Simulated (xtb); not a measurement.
# GFN0-xTB run of CH7GeP (SMILES [CH3][GeH2][PH2])

What is the energy change on altering one bond length of CH7GeP at GFN0-xTB? 

The calculation is run with xtb 6.7.1.

12 further runs of the same task are left out: 12 set aside as unsound or not needed.

### 1 The system as given

The species is CH7GeP (10 atoms), meant as a singlet with charge 0. SMILES: `[CH3][GeH2][PH2]`. The shape comes from GFN2-xTB, which is rough for such elements, and wasn't checked as a minimum. This is one conformer, not always the lowest.

Bond lengths: C1–Ge2 1.972 Å, Ge2–P3 2.303 Å, C1–H4 1.086 Å, C1–H5 1.087 Å, C1–H6 1.087 Å, Ge2–H7 1.516 Å, Ge2–H8 1.511 Å, P3–H9 1.388 Å, P3–H10 1.388 Å. Some angles: C1–Ge2–P3 110.3°, C1–Ge2–H7 109.4°, C1–Ge2–H8 109.2°, P3–Ge2–H7 114.2°, P3–Ge2–H8 109.2°, Ge2–C1–H4 111.2°, Ge2–C1–H5 110.8°, Ge2–C1–H6 110.1°, Ge2–P3–H9 93.8°, Ge2–P3–H10 92.7°.

### 2 Energy and forces at GFN0-xTB

Contents of struc.tmol:

```
$coord
     -1.876592528060      1.436399724589     -1.830332032529  c
     -0.306400193847     -1.244384653066      0.228883628215  ge
      2.400027767320      0.490024881377      3.161568498283  p
     -3.204162925132      0.652635814401     -3.184207417256  h
     -0.448337523067      2.491358230923     -2.864711421365  h
     -2.886348785492      2.755182895182     -0.621323052516  h
      0.915912458084     -3.178613827927     -1.495756022164  h
     -2.351650778529     -2.705804351545      1.584421971931  h
      3.574624834603     -1.795674455403      3.684833662192  h
      4.182965468643      1.098856844209      1.336622185209  h
$end
```

Launch:

```bash
$ xtb struc.tmol --uhf 0 --grad --gfn 0 > run.log
```

What it wrote, cut to the lines that bear on the results:

```text
* xtb version 6.7.1
[...]
          :  # basis functions                  38          :
[...]
          :  # electrons                        20          :
[...]
 Zeroth order Hamiltonian       ...        0 min,  0.000 sec ( 10.373%)
[...]
         ::                     SUMMARY                     ::
         :::::::::::::::::::::::::::::::::::::::::::::::::::::
         :: total energy             -10.531169123412 Eh    ::
         :: gradient norm              0.022048746056 Eh/a0 ::
         :: HOMO-LUMO gap              5.278797745927 eV    ::
         ::.................................................::
         :: H0 energy                -10.557100861093 Eh    ::
         :: repulsion energy           0.113424975880 Eh    ::
         :: electrostat energy        -0.085275266197 Eh    ::
         :: -> Gsolv                   0.000000000000 Eh    ::
         ::    -> Gsasa                0.000000000000 Eh    ::
         ::    -> Gshift               0.000000000000 Eh    ::
         :: dispersion energy         -0.002217972002 Eh    ::
         :: short-range corr.          0.000000000000 Eh    ::
         :: add. restraining           0.000000000000 Eh    ::
         :: total charge               0.000000000000 e     ::
         :::::::::::::::::::::::::::::::::::::::::::::::::::::
[...]
        10        2.0000           -0.4140018             -11.2656 (HOMO)
        11                         -0.2200095              -5.9868 (LUMO)
[...]
     #   Z          covCN         q      C6AA      α(0)
     1   6 c        3.661    -0.748    45.781     9.816
     2  32 ge       3.699     0.600   174.634    23.573
     3  15 p        2.897     0.014   163.350    22.907
     4   1 h        0.925     0.179     1.214     1.723
     5   1 h        0.925     0.172     1.255     1.752
     6   1 h        0.925     0.169     1.269     1.762
     7   1 h        0.934    -0.144     7.380     4.248
     8   1 h        0.935    -0.148     7.590     4.308
     9   1 h        0.977    -0.048     4.031     3.137
    10   1 h        0.977    -0.045     3.957     3.109
[...]
     #   Z sym  total        # sym  WBO       # sym  WBO       # sym  WBO
 ---------------------------------------------------------------------------
     1   6 c    3.948 --     2 ge   1.020     4 h    0.942     5 h    0.938
                             6 h    0.938
     2  32 ge   4.160 --     3 p    1.153     1 c    1.020     8 h    0.885
                             7 h    0.881
     3  15 p    3.164 --     2 ge   1.153     9 h    0.937    10 h    0.931
     4   1 h    0.981 --     1 c    0.942
     5   1 h    0.980 --     1 c    0.938
     6   1 h    0.980 --     1 c    0.938
     7   1 h    0.975 --     2 ge   0.881
     8   1 h    0.972 --     2 ge   0.885
     9   1 h    0.980 --     3 p    0.937
    10   1 h    0.980 --     3 p    0.931
 ---------------------------------------------------------------------------
[...]
          | TOTAL ENERGY              -10.531169123412 Eh   |
          | GRADIENT NORM               0.022048746056 Eh/α |
          | HOMO-LUMO GAP               5.278797745927 eV   |
           -------------------------------------------------
[...]
```

Standard error:

```text
normal termination of xtb
```

Wall time 0.043 s (1 thread of Intel Xeon Platinum 8488C (Sapphire Rapids), shared host).

### 3 The distorted shape, same level

Contents of struc.xyz:

```xyz
10
start
C     -1.597709     0.313488    -0.530660
Ge    -0.766799    -1.105122     0.559030
P      0.665381    -0.187312     2.110940
H     -2.300229    -0.101262    -1.247100
H     -0.237250     1.318370    -1.515940
H     -2.132049     1.011358     0.109120
H     -0.119979    -2.128672    -0.353610
H     -1.849099    -1.878472     1.276350
H      1.286951    -1.396852     2.387840
H      1.608871     0.134868     1.145220
```

Launch:

```bash
$ xtb struc.xyz --json --grad --gfn 0 -P 1 > run.log
```

What it wrote, cut to the lines that bear on the results:

```text
* xtb version 6.7.1
[...]
          :  # basis functions                  38          :
[...]
          :  # electrons                        20          :
[...]
 Zeroth order Hamiltonian       ...        0 min,  0.000 sec ( 11.266%)
[...]
         ::                     SUMMARY                     ::
         :::::::::::::::::::::::::::::::::::::::::::::::::::::
         :: total energy             -10.433546924841 Eh    ::
         :: gradient norm              0.069866732092 Eh/a0 ::
         :: HOMO-LUMO gap              2.020390500689 eV    ::
         ::.................................................::
         :: H0 energy                -10.435012827017 Eh    ::
         :: repulsion energy           0.094087579498 Eh    ::
         :: electrostat energy        -0.090141130630 Eh    ::
         :: -> Gsolv                   0.000000000000 Eh    ::
         ::    -> Gsasa                0.000000000000 Eh    ::
         ::    -> Gshift               0.000000000000 Eh    ::
         :: dispersion energy         -0.002480546692 Eh    ::
         :: short-range corr.          0.000000000000 Eh    ::
         :: add. restraining           0.000000000000 Eh    ::
         :: total charge              -0.000000000000 e     ::
         :::::::::::::::::::::::::::::::::::::::::::::::::::::
[...]
        10        2.0000           -0.4137137             -11.2577 (HOMO)
        11                         -0.3394657              -9.2373 (LUMO)
[...]
     #   Z          covCN         q      C6AA      α(0)
     1   6 C        2.736    -0.670    53.975    11.990
     2  32 Ge       3.699     0.605   174.514    23.565
     3  15 P        2.897     0.018   163.159    22.894
     4   1 H        0.925     0.193     1.134     1.665
     5   1 H        0.000     0.025     6.631     4.709
     6   1 H        0.925     0.184     1.186     1.703
     7   1 H        0.934    -0.134     6.923     4.114
     8   1 H        0.935    -0.145     7.454     4.269
     9   1 H        0.977    -0.043     3.908     3.089
    10   1 H        0.977    -0.033     3.680     2.998
[...]
          | TOTAL ENERGY              -10.433546924841 Eh   |
          | GRADIENT NORM               0.069866732092 Eh/α |
          | HOMO-LUMO GAP               2.020390500689 eV   |
           -------------------------------------------------
[...]
```

Standard error:

```text
normal termination of xtb
```

Wall time 0.043 s (1 thread of Intel Xeon Platinum 8488C (Sapphire Rapids), shared host).

### 4 Outcome

At GFN0-xTB:

```
                                                         quantity         value
                                        first shape: total energy  -10.53117 Eh
                                       first shape: dipole moment        1.03 D
                                         first shape: HOMO energy     -11.27 eV
                                         first shape: LUMO energy      -5.99 eV
                                       first shape: HOMO–LUMO gap       5.28 eV
                                   first shape: dispersion energy  -5.82 kJ/mol
                            first shape: largest force on an atom    0.677 eV/Å
                      first shape: mean polarisability (D4 model)    76.3 bohr³
                                    distorted shape: total energy  -10.43355 Eh
                                   distorted shape: dipole moment        2.71 D
                                     distorted shape: HOMO energy     -11.26 eV
                                     distorted shape: LUMO energy      -9.24 eV
                                   distorted shape: HOMO–LUMO gap       2.02 eV
                               distorted shape: dispersion energy  -6.51 kJ/mol
                        distorted shape: largest force on an atom    2.938 eV/Å
                  distorted shape: mean polarisability (D4 model)    81.0 bohr³
energy change with the C1–H5 bond stretched from 1.087 to 1.957 Å      2.656 eV
```

In words: With the C1–H5 bond stretched from 1.087 to 1.957 Å the energy rises by 2.66 eV (256 kJ/mol). The first shape isn't relaxed at this level, so the change isn't measured from a minimum. The largest force (first shape) is 0.68 eV/Å: the shape isn't a stationary point for this species at this level.
